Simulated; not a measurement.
# MnHg2Ir: from a guess to a relaxed structure, part 2 of 4

Aim: relax a trial structure of MnHg2Ir and see where it ends.

DFT PBE, scalar-relativistic, plane waves, PAW. Earlier steps stand in the parts before.

## (3) A loose first relaxation

input.yaml

```yaml
crystal:
  lattice:
    - [3.4174051, 0.0, 0.0]
    - [-1.70870255, 2.95955963, 0.0]
    - [0.0, 0.0, 7.7490903]
  atoms:
    - { symbol: Mn, position: [0.0, 0.0, 0.5], spin: 4.0 }
    - { symbol: Hg, position: [0.0, 0.0, 0.2483074] }
    - { symbol: Hg, position: [0.0, 0.0, 0.7516926] }
    - { symbol: Ir, position: [0.0, 0.0, 0.0] }
basis:
  ecutwfc: 420
kpoints:
  mp_grid: { grid: [6, 6, 2] }
hamiltonian:
  xc: pbe
scf:
  occupations: { method: gaussian, width: 0.1 }
  lower_state_search: "off"
output:
  forces: true
  stress: true
  eigenvalues: true
  populations: true
magnetization:
  spin_polarized: true
relax:
  adjacent_minimum: "off"
  f_tol: 0.04
  max_steps: 70
  cell: { stress_tol: 0.4 }
```

On the command line:

```sh
$ dft run input.yaml --threads 1 --pin off --max-ram 2560MiB --backend cpu --events-out ev --progress --plain --runs-dir out
```

Output:

```text
Warning: RAYON_NUM_THREADS=1 ignored (pool sized by the plan → 1); use --threads N
Engine: dft, x86_64-unknown-linux-gnu
Pseudopotentials: kind: paw
Pseudopotential: Mn, paw, valence charge 15, recommended cutoff 420 eV (normal), Mn.paw
Pseudopotential: Hg, paw, valence charge 20, recommended cutoff 420 eV (normal), Hg.paw
Pseudopotential: Ir, paw, valence charge 17, recommended cutoff 420 eV (normal), Ir.paw
Functional definition: PBE
  parameter kappa = 0.804
  parameter beta = 0.06672455060314922
  exchange = pbe_x(kappa = kappa, mu = beta*pi^2/3)
  correlation = pbe_c(beta = beta)
Crystal: 4 atoms, lattice volume = 78.374 Å³
Basis set: ecut = 420 eV, 1513 PW (Γ), exchange–correlation on 48×48×108 points (8 copies of the dense FFT grid, shifted against one another)
Bands: 46, of which v1, the nominal top of the filled ones, is band 36 counted from 1 (35 counted from 0)
Symmetry: 24 space group operations
Space group: P6/mmm (ITA 191), of the structure as read, at distance tolerance 4.3e-5 Å
Magnetic group: BNS 191.233 (UNI 1463), of the structure as read, at distance tolerance 4.3e-5 Å
k-points: 14 of 72
Non-local potential: Mn, projectors of the file, l = 0: 3, l = 1: 2, l = 2: 3, l = 3: 1
Non-local potential: Hg, projectors of the file, l = 0: 3, l = 1: 2, l = 2: 2, l = 3: 1
Non-local potential: Ir, projectors of the file, l = 0: 3, l = 1: 2, l = 2: 2, l = 3: 1
PAW form: soft (Blöchl's): semilocal exchange-correlation on the pseudo side does not see the compensation charge
PAW one-centre angular grid: Mn, 590 points (default); XC on 64 Gauss nodes
PAW one-centre angular grid: Hg, 590 points (default); XC on 64 Gauss nodes
PAW one-centre angular grid: Ir, 590 points (default); XC on 64 Gauss nodes
Initial density: superposition of atomic densities (chi_scale 0.1, normalization cell, long waves kept (reshape's long-wave potential 0.29 eV rms))
Starting moments: Σ|m| = 4 μB on 1 of 4 sites
Initial wavefunctions: pseudopotential atomic-orbital guess
Functional: x = pbe(κ = 0.804, μ = 0.2195149727645171), c = pbe(β = 0.06672455060314922)
SCF iter   1: F=—  HF=-43450.273420 eV  |F-HF|=—  |Δ(HF+E_count)|=         —  Δρ=3.20e-1 (↑7.92e-2 ↓3.20e-1)  dr2=2.35e2  dr2_m=1.27e1  M=0.301 μB ∫|m|=0.677 μB  β_m=0.30  ethr=3.10e-3  ⟨swp⟩=6.1  Hψ=4918  notcnv=0  defer=5
preconditioner: auto → Kerker (q_TF=auto, 2.690 Å⁻¹)  [metal: Δε(μ)=0.026 eV  Ē_g=10.133 eV  σ=0.100 eV  W_gap=0.15  n_scr=36 (ndim 8)  ℏωp=26.5 eV  f_vac=0.000  D(μ)=5.14/eV (n_scr^D=50)]
spin=Collinear: Kerker preconditioning applied to the charge; magnetization (m = ρ↑ − ρ↓) channel mixes plain (no charge-response kernel on spin).
SCF iter   2: F=—  HF=-43442.084198 eV  |F-HF|=—  |Δ(HF+E_count)|=    8.19e0  Δρ=1.59e-1 (↑1.59e-1 ↓6.90e-2)  dr2=4.24e1  dr2_m=2.11e0  M=2.704 μB ∫|m|=3.065 μB  β_m=0.30  ethr=3.10e-3  ⟨swp⟩=4.0  Hψ=3087  notcnv=0  defer=81
SCF iter   3: F=—  HF=-43437.841767 eV  |F-HF|=—  |Δ(HF+E_count)|=    4.24e0  Δρ=5.46e-2 (↑5.46e-2 ↓3.57e-2)  dr2=3.65e0  dr2_m=8.46e-1  M=2.646 μB ∫|m|=3.218 μB  β_m=0.30  ethr=3.10e-3  ⟨swp⟩=3.7  Hψ=2809  notcnv=0  defer=81
SCF iter   4: F=—  HF=-43437.794575 eV  |F-HF|=—  |Δ(HF+E_count)|=   4.72e-2  Δρ=1.08e-1 (↑3.63e-2 ↓1.08e-1)  dr2=3.11e1  dr2_m=1.63e0  M=1.868 μB ∫|m|=2.760 μB  β_m=0.30  ethr=3.10e-3  ⟨swp⟩=3.2  Hψ=2702  notcnv=0  defer=85
SCF iter   5: F=—  HF=-43436.937166 eV  |F-HF|=—  |Δ(HF+E_count)|=   8.57e-1  Δρ=3.43e-2 (↑1.54e-2 ↓3.43e-2)  dr2=2.04e0  dr2_m=3.57e-1  M=2.620 μB ∫|m|=3.347 μB  β_m=0.30  ethr=3.10e-3  ⟨swp⟩=2.4  Hψ=1844  notcnv=0  defer=70
SCF iter   6: F=—  HF=-43436.848737 eV  |F-HF|=—  |Δ(HF+E_count)|=   8.84e-2  Δρ=2.93e-2 (↑2.93e-2 ↓7.85e-3)  dr2=5.76e-1  dr2_m=2.10e-1  M=2.911 μB ∫|m|=3.472 μB  β_m=0.30  ethr=2.83e-3  ⟨swp⟩=2.7  Hψ=1628  notcnv=0  defer=70
SCF iter   7: F=—  HF=-43436.813637 eV  |F-HF|=—  |Δ(HF+E_count)|=   3.51e-2  Δρ=1.69e-2 (↑1.19e-2 ↓1.69e-2)  dr2=1.02e-1  dr2_m=1.37e-1  M=2.769 μB ∫|m|=3.415 μB  β_m=0.30  ethr=8.00e-4  ⟨swp⟩=2.1  Hψ=1849  notcnv=0  defer=84
SCF iter   8: F=—  HF=-43436.845145 eV  |F-HF|=—  |Δ(HF+E_count)|=   3.15e-2  Δρ=1.90e-2 (↑7.49e-3 ↓1.90e-2)  dr2=3.19e-1  dr2_m=1.11e-1  M=2.679 μB ∫|m|=3.341 μB  β_m=0.30  ethr=1.41e-4  ⟨swp⟩=1.5  Hψ=1344  notcnv=0  defer=84
Mixer restart at iter 8: flushing history
spin-set hold released at iteration 8 (the charge has settled, or the pull on large starting moments outlasts its swing): the magnetisation degrees of freedom join the quasi-Newton model from the next iteration; the mixer history was flushed
SCF iter   9: F=—  HF=-43436.847030 eV  |F-HF|=—  |Δ(HF+E_count)|=   1.89e-3  Δρ=1.14e-2 (↑1.14e-2 ↓8.94e-3)  dr2=1.82e-2  dr2_m=7.22e-2  M=2.692 μB ∫|m|=3.321 μB  β_m=0.45  ethr=1.41e-4  ⟨swp⟩=2.1  Hψ=1800  notcnv=0  defer=86
SCF iter  10: F=—  HF=-43436.863612 eV  |F-HF|=—  |Δ(HF+E_count)|=   1.66e-2  Δρ=1.11e-2 (↑5.63e-3 ↓1.11e-2)  dr2=9.67e-2  dr2_m=4.81e-2  M=2.600 μB ∫|m|=3.247 μB  β_m=0.30  ethr=2.53e-5  ⟨swp⟩=2.0  Hψ=2028  notcnv=0  defer=86
SCF iter  11: F=—  HF=-43436.871652 eV  |F-HF|=—  |Δ(HF+E_count)|=   8.04e-3  Δρ=6.34e-3 (↑6.34e-3 ↓5.07e-3)  dr2=9.75e-3  dr2_m=2.29e-2  M=2.537 μB ∫|m|=3.160 μB  β_m=0.38  ethr=2.53e-5  ⟨swp⟩=2.0  Hψ=1810  notcnv=0  defer=86
SCF iter  12: F=—  HF=-43436.880832 eV  |F-HF|=—  |Δ(HF+E_count)|=   9.18e-3  Δρ=4.93e-3 (↑4.93e-3 ↓3.95e-3)  dr2=4.87e-3  dr2_m=1.38e-2  M=2.385 μB ∫|m|=3.018 μB  β_m=0.31  ethr=1.35e-5  ⟨swp⟩=2.0  Hψ=1683  notcnv=0  defer=87
SCF iter  13: F=—  HF=-43436.894071 eV  |F-HF|=—  |Δ(HF+E_count)|=   1.32e-2  Δρ=2.70e-3 (↑2.70e-3 ↓2.48e-3)  dr2=2.45e-3  dr2_m=4.57e-3  M=2.119 μB ∫|m|=2.783 μB  β_m=0.97  ethr=6.77e-6  ⟨swp⟩=2.5  Hψ=2316  notcnv=0  defer=87
SCF iter  14: F=—  HF=-43436.893015 eV  |F-HF|=—  |Δ(HF+E_count)|=   1.06e-3  Δρ=5.84e-3 (↑5.84e-3 ↓5.27e-3)  dr2=4.70e-2  dr2_m=1.71e-2  M=1.888 μB ∫|m|=2.431 μB  β_m=0.78  ethr=3.40e-6  ⟨swp⟩=2.8  Hψ=2545  notcnv=0  defer=88  recentre
SCF iter  15: F=—  HF=-43436.899149 eV  |F-HF|=—  |Δ(HF+E_count)|=   6.13e-3  Δρ=1.03e-3 (↑1.03e-3 ↓4.49e-4)  dr2=3.02e-4  dr2_m=3.43e-4  M=2.036 μB ∫|m|=2.674 μB  β_m=0.80  ethr=3.40e-6  ⟨swp⟩=2.3  Hψ=2483  notcnv=0  defer=89
SCF iter  16: F=—  HF=-43436.899541 eV  |F-HF|=—  |Δ(HF+E_count)|=   3.92e-4  Δρ=3.98e-4 (↑2.45e-4 ↓3.98e-4)  dr2=3.84e-4  dr2_m=4.99e-5  M=2.017 μB ∫|m|=2.648 μB  β_m=0.90  ethr=4.19e-7  ⟨swp⟩=2.0  Hψ=2186  notcnv=0  defer=89
SCF iter  17: F=—  HF=-43436.899547 eV  |F-HF|=—  |Δ(HF+E_count)|=   6.46e-6  Δρ=2.04e-4 (↑1.32e-4 ↓2.04e-4)  dr2=8.12e-5  dr2_m=9.24e-6  M=2.016 μB ∫|m|=2.644 μB  β_m=0.82  ethr=4.19e-7  ⟨swp⟩=1.2  Hψ=1209  notcnv=0  defer=89
SCF iter  18: F=—  HF=-43436.899026 eV  |F-HF|=—  |Δ(HF+E_count)|=   5.22e-4  Δρ=1.40e-4 (↑1.40e-4 ↓8.21e-5)  dr2=4.56e-5  dr2_m=1.09e-6  M=2.017 μB ∫|m|=2.643 μB  β_m=0.89  ethr=1.13e-7  ⟨swp⟩=2.0  Hψ=1659  notcnv=0  defer=89
SCF iter  19: F=—  HF=-43436.899025 eV  |F-HF|=—  |Δ(HF+E_count)|=   7.91e-7  Δρ=3.09e-5 (↑3.07e-5 ↓3.09e-5)  dr2=3.65e-6  dr2_m=2.59e-8  M=2.015 μB ∫|m|=2.641 μB  β_m=0.95  ethr=6.34e-8  ⟨swp⟩=1.4  Hψ=1216  notcnv=0  defer=89
SCF iter  20: F=—  HF=-43436.899024 eV  |F-HF|=—  |Δ(HF+E_count)|=   3.24e-7  Δρ=2.33e-5 (↑2.33e-5 ↓5.85e-6)  dr2=3.40e-7  dr2_m=1.11e-7  M=2.015 μB ∫|m|=2.642 μB  β_m=0.97  ethr=5.06e-9  ⟨swp⟩=1.3  Hψ=1214  notcnv=0  defer=89
SCF iter  21: F=-43436.899024 eV  HF=-43436.899024 eV  |F-HF|=8.53e-8  |Δ(HF+E_count)|=   7.67e-8  Δρ=4.43e-6 (↑2.77e-6 ↓4.43e-6)  dr2=9.31e-8  dr2_m=1.78e-9  M=2.015 μB ∫|m|=2.641 μB  ethr=1.39e-10  ⟨swp⟩=9.9  Hψ=6252  notcnv=0
SCF 1 converged in 21 iterations: F = -43436.899024 eV  dr2 = 9.31e-8
relax step   1: F+E_penalty+E_count = -43436.89902440 eV  Δ(F+E_penalty+E_count) = +0.000e0 eV  max|allowed force component| = 1.662e1 eV/Å  Δτ_max = 0.0000 Å  P = +109.203 GPa  Ω = 78.374 Å³  (21 SCF iters, dr2 threshold 1.00e-7 eV, accepted)
[... from here on, the SCF cycles and remarks between the steps are left out ...]
relax step   2: F+E_penalty+E_count = -43444.65007750 eV  Δ(F+E_penalty+E_count) = -7.751e0 eV  max|allowed force component| = 5.005e-1 eV/Å  Δτ_max = 0.0772 Å  P = +69.360 GPa  Ω = 82.103 Å³  energy of the carried Pulay correction = -2.427e-3 eV  (16 SCF iters, dr2 threshold 4.00e-7 eV, accepted)
relax step   3: F+E_penalty+E_count = -43449.03906863 eV  Δ(F+E_penalty+E_count) = -4.389e0 eV  max|allowed force component| = 2.497e0 eV/Å  Δτ_max = 0.0306 Å  P = +46.003 GPa  Ω = 85.524 Å³  energy of the carried Pulay correction = -4.556e-3 eV  (15 SCF iters, dr2 threshold 4.00e-7 eV, accepted)
relax step   4: F+E_penalty+E_count = -43452.08496420 eV  Δ(F+E_penalty+E_count) = -3.046e0 eV  max|allowed force component| = 1.181e0 eV/Å  Δτ_max = 0.0008 Å  P = +27.434 GPa  Ω = 88.087 Å³  energy of the carried Pulay correction = -6.094e-3 eV  (12 SCF iters, dr2 threshold 4.00e-7 eV, accepted)
relax step   5: F+E_penalty+E_count = -43454.11033991 eV  Δ(F+E_penalty+E_count) = -2.025e0 eV  max|allowed force component| = 3.732e-1 eV/Å  Δτ_max = 0.0008 Å  P = +14.114 GPa  Ω = 89.417 Å³  energy of the carried Pulay correction = -6.874e-3 eV  (13 SCF iters, dr2 threshold 4.00e-7 eV, accepted)
relax step   6: F+E_penalty+E_count = -43455.51081295 eV  Δ(F+E_penalty+E_count) = -1.400e0 eV  max|allowed force component| = 5.335e-2 eV/Å  Δτ_max = 0.0013 Å  P = +4.114 GPa  Ω = 87.868 Å³  energy of the carried Pulay correction = -5.965e-3 eV  (14 SCF iters, dr2 threshold 4.00e-7 eV, accepted)
relax step   7: F+E_penalty+E_count = -43456.51666171 eV  Δ(F+E_penalty+E_count) = -1.006e0 eV  max|allowed force component| = 8.849e-2 eV/Å  Δτ_max = 0.0011 Å  P = -0.591 GPa  Ω = 81.678 Å³  energy of the carried Pulay correction = -2.156e-3 eV  (14 SCF iters, dr2 threshold 4.00e-7 eV, accepted)
relax step   8: F+E_penalty+E_count = -43457.02822684 eV  Δ(F+E_penalty+E_count) = -5.116e-1 eV  max|allowed force component| = 2.637e-1 eV/Å  Δτ_max = 0.0013 Å  P = +0.333 GPa  Ω = 74.532 Å³  energy of the carried Pulay correction = +2.624e-3 eV  (12 SCF iters, dr2 threshold 4.00e-7 eV, accepted)
relax step   9: F+E_penalty+E_count = -43457.05021206 eV  Δ(F+E_penalty+E_count) = -2.199e-2 eV  max|allowed force component| = 2.916e-1 eV/Å  Δτ_max = 0.0269 Å  P = -1.060 GPa  Ω = 74.372 Å³  energy of the carried Pulay correction = +2.736e-3 eV  (11 SCF iters, dr2 threshold 4.00e-7 eV, accepted)
relax step  10: F+E_penalty+E_count = -43457.05873146 eV  Δ(F+E_penalty+E_count) = -8.519e-3 eV  max|allowed force component| = 7.052e-2 eV/Å  Δτ_max = 0.0141 Å  P = +2.197 GPa  Ω = 71.769 Å³  energy of the carried Pulay correction = +4.594e-3 eV  (14 SCF iters, dr2 threshold 4.00e-7 eV, accepted)
relax step  11: F+E_penalty+E_count = -43457.06753923 eV  Δ(F+E_penalty+E_count) = -8.808e-3 eV  max|allowed force component| = 4.655e-2 eV/Å  Δτ_max = 0.0007 Å  P = -0.748 GPa  Ω = 73.320 Å³  energy of the carried Pulay correction = +3.479e-3 eV  (13 SCF iters, dr2 threshold 4.00e-7 eV, accepted)
relax step  12: F+E_penalty+E_count = -43457.06882106 eV  Δ(F+E_penalty+E_count) = -1.282e-3 eV  max|allowed force component| = 2.435e-3 eV/Å  Δτ_max = 0.0023 Å  P = +0.006 GPa  Ω = 73.136 Å³  energy of the carried Pulay correction = +3.611e-3 eV  (8 SCF iters, dr2 threshold 4.00e-7 eV, accepted)
relax step  13: F+E_penalty+E_count = -43457.72054472 eV  Δ(F+E_penalty+E_count) = -6.517e-1 eV  max|allowed force component| = 2.091e-1 eV/Å  Δτ_max = 0.0000 Å  P = +9.488 GPa  Ω = 73.136 Å³  stress off target by 2.73e1 GPa  SCF on the basis re-selected at this cell (its energy is not comparable with the rows above)  (12 SCF iters)
relax step  14: F+E_penalty+E_count = -43458.05150036 eV  Δ(F+E_penalty+E_count) = -3.310e-1 eV  max|allowed force component| = 4.281e-2 eV/Å  Δτ_max = 0.0179 Å  P = +3.954 GPa  Ω = 75.489 Å³  energy of the carried Pulay correction = -1.006e-3 eV  (13 SCF iters, dr2 threshold 4.00e-7 eV, accepted)
relax step  15: F+E_penalty+E_count = -43458.16100485 eV  Δ(F+E_penalty+E_count) = -1.095e-1 eV  max|allowed force component| = 5.741e-3 eV/Å  Δτ_max = 0.0039 Å  P = +0.436 GPa  Ω = 77.639 Å³  energy of the carried Pulay correction = -1.906e-3 eV  (13 SCF iters, dr2 threshold 4.00e-7 eV, accepted)
relax step  16: F+E_penalty+E_count = -43458.16412464 eV  Δ(F+E_penalty+E_count) = -3.120e-3 eV  max|allowed force component| = 2.772e-3 eV/Å  Δτ_max = 0.0024 Å  P = -0.003 GPa  Ω = 78.007 Å³  energy of the carried Pulay correction = -2.060e-3 eV  (9 SCF iters, dr2 threshold 4.00e-7 eV, accepted)
relax step  17: F+E_penalty+E_count = -43458.16678378 eV  Δ(F+E_penalty+E_count) = -2.659e-3 eV  max|allowed force component| = 2.346e-3 eV/Å  Δτ_max = 0.0000 Å  P = +0.045 GPa  Ω = 78.007 Å³  stress off target by 1.48e-1 GPa  SCF on the basis re-selected at this cell (its energy is not comparable with the rows above)  (7 SCF iters)
basis re-selected at this cell: Δ(F+E_penalty+E_count) = -2.659e-3 eV, ΔP = +0.047 GPa vs the last step (what re-selecting the basis moved, of the pressure what is left beyond the Pulay correction that the steps carried, after the strain that the cell walked since its last selection, with what the two solves' SCF thresholds leave and, on support functions, any second-order correction that the steps lacked; it is no measure of the basis error at this ecutwfc). The dense FFT grid was sized anew with the basis: this SCF ran on 20×20×75 points, the steps before it on 20×20×72, so part of this shift can come from that change (see relax.cell in the input reference). This SCF's stress stands 1.48e-1 GPa from its target on what of the cell is left free (relax.cell.stress_tol is 4.00e-1 GPa) and its largest allowed force component is 2.35e-3 eV/Å (relax.f_tol is 4.00e-2 eV/Å): within both
SCF converged after 7 iterations
Magnetization: 4.1803 μB (38.0902 up, 33.9098 down)
Absolute magnetization: 4.2498 μB (∫|ρ↑−ρ↓|, with the PAW one-centre terms)
Spin contamination: 0.1081 ħ² per cell (⟨S²⟩ above its minimum at these occupations)
Per-site moments (μB) at R_I (Å): [(3.7663661930112506, 1.1296257925134783), (0.013905646410572299, 1.1296257925134783), (0.013905646410572143, 1.1296257925134792), (0.1310788765394712, 1.1584375463205607)]
Free energy (F): -43458.166784 eV
Harris-Foulkes:  -43458.166784 eV  (|F-HF|=6.91e-10)
Internal energy: -43458.152337 eV  (E = F + TS)
E sigma→0 (E₀):  -43458.159560 eV
Entropy (-TS):   -0.014447 eV (-3.612 meV/atom)
Fermi energy:    16.234532 eV
--- Per-component energies (eV) ---
  E_band       = -1175.760810
  E_kinetic    = 2128.722199
  E_local      = -8375.731122  (includes V_loc(G=0)·N_el)
  E_nonlocal   = 466.452058
  E_hartree    = 3495.179615
  E_xc         = -819.413701
  E_vxc        = -966.141331  (∫ρ·V_xc dr)
  E_paw        = -30416.209261  (= ΣΔE_a)
  E_vpaw       = -1419.423147  (= ΣTr[D̂ρ^β])
  E_aug_tail   = 0.001919  (compensation charges beyond the density's cutoff)
  E_ewald      = -9937.154044
  E_smearing   = -0.014447  (= −TS)
  E_closure    = -0.000000  (closes the sum)
  Σ components = -43458.166784   (vs F -43458.166784, Δ=0.00e0)
--- Forces (eV/Å), atoms counted from 1 ---
  atom   1  Mn    -0.00000000     0.00000000     0.00000000
  atom   2  Hg     0.00000000    -0.00000000    -0.00234600
  atom   3  Hg    -0.00000000     0.00000000     0.00234600
  atom   4  Ir    -0.00000000    -0.00000000     0.00000000
  max |Σ_I F_I| component: 4.34e-19 eV/Å
--- Stress (GPa, compression-positive) ---
       -0.006832       0.000000      -0.000000
        0.000000      -0.006832      -0.000000
       -0.000000      -0.000000       0.147771
  P = ⅓ Tr σ = 0.0447 GPa (0.447 kbar)
--- Band table (eV; the first three rows and the last of 28) ---
  k-point 0 ↑: bands = ["-99.0737", "-99.0737", "-75.4400", "-64.6857", "-47.5095", "-47.5093", "-47.4627", "-47.4627", "-47.4627", "-47.4627", "-33.5215", "-33.3271", "-33.3271", "-32.2174", "-32.2174", "-32.0946", "6.2564", "6.3801", "7.8143", "8.5471", "8.5471", "8.5483", "8.5483", "8.8370", "9.5869", "9.8731", "9.8731", "9.9003", "9.9003", "11.2761", "12.9401", "14.0103", "14.0103", "14.0754", "14.2026", "14.2026", "14.6092", "14.6092", "16.3959", "16.3959", "16.9614", "21.8756", "22.2889", "27.9535", "30.4427", "30.8643"]
[... 3 lines left out ...]
--- Relaxed structure (15 steps of the walk, 15 accepted, 2 SCFs on fresh bases) ---
  F+E_penalty+E_count = -43458.16678378 eV   max|allowed force component| = 2.346e-3 eV/Å   (the final SCF, on the basis selected at the relaxed cell)
  cell:  # Å, volume = 78.0068 Å³
    - [2.8494687116256596, -1.9838947404548285e-33, -1.6783509944186283e-17]
    - [-1.4247343558128298, 2.4677122915567358, 8.391754972093142e-18]
    - [-3.805721895367265e-17, -2.3249227209631413e-33, 11.093640430710495]
  atoms:
    - { symbol: Mn, position: [-7.703719777548943e-34, -7.337279194138835e-36, 0.5] }
    - { symbol: Hg, position: [-2.031032843057959e-19, -3.9885270552767116e-35, 0.2531480502875595] }
    - { symbol: Hg, position: [2.0310328430579397e-19, 5.230414594500761e-35, 0.7468519497124407] }
    - { symbol: Ir, position: [1.5157656470838968e-35, -5.081596198101599e-36, 3.847620635334624e-20] }
--- Löwdin populations: 4 sites ---
  site symbol       q [e]    m [muB]
     0     Mn     14.8362     4.0007
     1     Hg     19.4051     0.0213
     2     Hg     19.4051     0.0213
     3     Ir     17.1736     0.1192
  spilling = 0.016388 (of n_electrons = 72.000000)
```

Run time: 67 s. Hardware: 1 thread of INTEL XEON PLATINUM 8581C at 2.30GHz (Emerald Rapids), shared host; peak memory 0.46 GiB.

The steps of the relaxation:

| step | energy from step 1 (eV/cell) | largest force component (eV/Å) | pressure (GPa) | volume (Å³) |
| --- | --- | --- | --- | --- |
| 1 | 0.0000 | 16.6162 | 109.20 | 78.37 |
| 2 | -7.7511 | 0.5005 | 69.36 | 82.10 |
| 3 | -12.1400 | 2.4972 | 46.00 | 85.52 |
| 4 | -15.1859 | 1.1811 | 27.43 | 88.09 |
| 5 | -17.2113 | 0.3732 | 14.11 | 89.42 |
| 6 | -18.6118 | 0.0534 | 4.11 | 87.87 |
| 7 | -19.6176 | 0.0885 | -0.59 | 81.68 |
| 8 | -20.1292 | 0.2637 | 0.33 | 74.53 |
| 9 | -20.1512 | 0.2916 | -1.06 | 74.37 |
| 10 | -20.1597 | 0.0705 | 2.20 | 71.77 |
| 11 | -20.1685 | 0.0465 | -0.75 | 73.32 |
| 12 | -20.1698 | 0.0024 | 0.01 | 73.14 |
| 13 | -20.8215 | 0.2091 | 9.49 | 73.14 |
| 14 | -21.1525 | 0.0428 | 3.95 | 75.49 |
| 15 | -21.2620 | 0.0057 | 0.44 | 77.64 |
| 16 | -21.2651 | 0.0028 | 0.00 | 78.01 |
| 17 | -21.2678 | 0.0023 | 0.04 | 78.01 |

Step 1 is the start. Steps 13, 17 each repeat the geometry before them on a plane-wave basis chosen anew, so the energy can jump there without any move.

|  | before | after | change |
| --- | --- | --- | --- |
| a (Å) | 3.417 | 2.849 | -16.6 % |
| b (Å) | 3.417 | 2.849 | -16.6 % |
| c (Å) | 7.749 | 11.094 | +43.2 % |
| volume (Å³/atom) | 19.59 | 19.50 | -0.5 % |
| shortest distance (Å) | 1.924 | 2.738 | +42.3 % |
| space group (0.01 Å) | P6/mmm | P6/mmm | same |

Forces and stress were held to the start's 24 operations: a distortion of lower symmetry was not tested.

By site:

| atom | moment in the atom's sphere (μB) | Löwdin electrons |
| --- | --- | --- |
| Mn1 | 3.77 | 14.84 |
| Hg2 | 0.01 | 19.41 |
| Hg3 | 0.01 | 19.41 |
| Ir4 | 0.13 | 17.17 |

The Löwdin counts miss 1.18 of the 72 electrons, which the atomic orbitals do not span, so they are no charges.

(Part 2 of 4 ends here.)
